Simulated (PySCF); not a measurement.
# One shape, several levels: CrO3 (chromic anhydride)

We compute a comparison of 6 runs (HF/STO-3G, HF/3-21G, B2PLYP/def2-SVP, wB97M-V/def2-SVP, B3LYP/6-31G*, SCS-MP2/def2-SVP) of CrO3 (chromic anhydride). The job is set up through a Python script.

Program for the calculation: PySCF 2.14.0.

1 further run of the same task is left out (set aside as unsound or not needed). Runs told in other sessions of the task aren't counted.

### Step 1. The structure to begin with

The species is CrO3 (4 atoms), meant as a singlet with charge 0. As SMILES, `[O]=[Cr](=[O])=[O]`. Geometry: a GFN2-xTB relaxation, a rough one for these elements and not checked as a minimum.

Bond lengths: O1–Cr2 1.558 Å, Cr2–O3 1.558 Å, Cr2–O4 1.558 Å. Angles: O1–Cr2–O3 112.0°, O1–Cr2–O4 111.9°, O3–Cr2–O4 112.0°.

### Step 2. The energy at HF/STO-3G (run 1)

The input, input.py:

```python
from pyscf import gto

mol = gto.Mole()
mol.atom = 'O -1.142520 -0.593330 0.760790; Cr 0.046860 0.254560 0.218400; O 1.374790 -0.560010 0.182860; O -0.279120 0.898790 -1.162050'
mol.charge = 0
mol.max_memory = 1860
mol.verbose = 3
mol.spin = 0
mol.basis = 'sto-3g'
mol.build()

calc0 = mol.RHF()
calc0.conv_tol = 1e-10
calc0.kernel()
if not calc0.converged:
    calc0 = calc0.newton().run(calc0.mo_coeff, calc0.mo_occ)

e_final = calc0.e_tot
print('E(%s) = %.9f' % ('HF', e_final))
```

Command:

```bash
$ OMP_NUM_THREADS=1 python input.py
```

The program printed:

```text
converged SCF energy = -1253.81313160908
E(HF) = -1253.813131609
```

Wall time 0.7 s (1 thread of Arm Neoverse V2, shared host); peak memory 0.12 GiB.

### Step 3. The energy at HF/3-21G (run 2)

The input, run.py:

```python
from pyscf import gto, scf

mol = gto.M(
    atom=[
    ('O', (-1.142520, -0.593330, 0.760790)),
    ('Cr', (0.046860, 0.254560, 0.218400)),
    ('O', (1.374790, -0.560010, 0.182860)),
    ('O', (-0.279120, 0.898790, -1.162050)),
],
    charge=0,
    spin=0,
    verbose=3,
    max_memory=1860,
    basis='3-21g',
)

myscf = scf.RHF(mol)
myscf.conv_tol = 1e-10
myscf.kernel()
if not myscf.converged:
    myscf = myscf.newton().run(myscf.mo_coeff, myscf.mo_occ)

energy = myscf.e_tot
print('E(%s) = %.9f' % ('HF', energy))
```

Command:

```bash
$ OMP_NUM_THREADS=1 python run.py
```

The program printed:

```text
converged SCF energy = -1261.24107918846
E(HF) = -1261.241079188
```

Run time: 0.7 s. Hardware: 1 thread of Arm Neoverse V2, shared host; peak memory 0.11 GiB.

Runs 3 to 5 aren't shown in full; the table further down has their settings and results.

### Step 4. A single-point energy at SCS-MP2/def2-SVP (run 6)

The input, job.py:

```python
# chromic anhydride
from pyscf import gto, scf, mp

molecule = gto.M(
    atom='O -1.142520 -0.593330 0.760790; Cr 0.046860 0.254560 0.218400; O 1.374790 -0.560010 0.182860; O -0.279120 0.898790 -1.162050',
    spin=0,
    basis='def2-svp',
    verbose=3,
    max_memory=1860,
)

hf = scf.RHF(molecule)
hf.conv_tol = 1e-10
hf.kernel()
if not hf.converged:
    hf = hf.newton().run(hf.mo_coeff, hf.mo_occ)

pt = mp.MP2(hf, frozen=8).run()
etot = hf.e_tot + 1.2 * pt.e_corr_os + pt.e_corr_ss / 3
print('E(%s) = %.9f' % ('SCS-MP2', etot))
```

Command:

```bash
$ OMP_NUM_THREADS=1 python job.py
```

The program printed:

```text
converged SCF energy = -1267.19913796719
E(RMP2) = -1268.50857141462  E_corr = -1.309433447429
E(SCS-RMP2) = -1268.4069946052  E_corr = -1.20785663800298
E(SCS-MP2) = -1268.406994605
```

It took 1.5 s on 1 thread of Arm Neoverse V2, shared host; peak memory 0.16 GiB.

### Step 5. All runs side by side

| run | level | frozen core orbitals | integration grid | energy (Eh) | dipole moment (D) of the reference | HOMO energy (eV) | LUMO energy (eV) | wall time |
| --- | --- | --- | --- | --- | --- | --- | --- | --- |
| 1 | HF/STO-3G | – | – | -1253.813132 | 3.75 | -8.54 | 3.37 | 0.7 s |
| 2 | HF/3-21G | – | – | -1261.241079 | 4.19 | -12.56 | -0.97 | 0.7 s |
| 3 | B2PLYP/def2-SVP | 8 | 5 | -1269.452579 | 3.68 | -10.83 | -3.88 | 14 s |
| 4 | wB97M-V/def2-SVP | – | 5 | -1269.629271 | 3.51 | -11.44 | -2.87 | 65 s |
| 5 | B3LYP/6-31G* (spherical functions) | – | 5 | -1270.041305 | 3.54 | -8.59 | -5.16 | 13 s |
| 6 | SCS-MP2/def2-SVP | 8 | – | -1268.406995 | 3.97 | -13.41 | -1.26 | 1.5 s |

### Step 6. Results

| quantity | value |
| --- | --- |
| run 6: total energy | -1268.40699 Eh |
| run 6: dipole moment (Hartree–Fock density) | 3.97 D |
| run 6: HOMO energy (Hartree–Fock orbitals) | -13.41 eV |
| run 6: LUMO energy (Hartree–Fock orbitals) | -1.26 eV |
| run 6: HOMO–LUMO gap (Hartree–Fock orbitals) | 12.15 eV |
| run 6: correlation energy (8 core orbitals frozen) | -1207.9 mEh |

In words: Over runs 1, 2, 3, 4, 5 the dipole moment (its size) runs from 3.51 D (wB97M-V/def2-SVP) to 4.19 D (HF/3-21G). The two ends differ in method and basis. Over runs 1, 2, 3, 4, 5 the HOMO–LUMO gap runs from 3.43 eV (B3LYP/6-31G*) to 11.91 eV (HF/STO-3G). Totals of different functionals can't be ranked against each other. In run 1 the basis is minimal, so the values are rough. All runs together took 95 s, the longest 65 s.
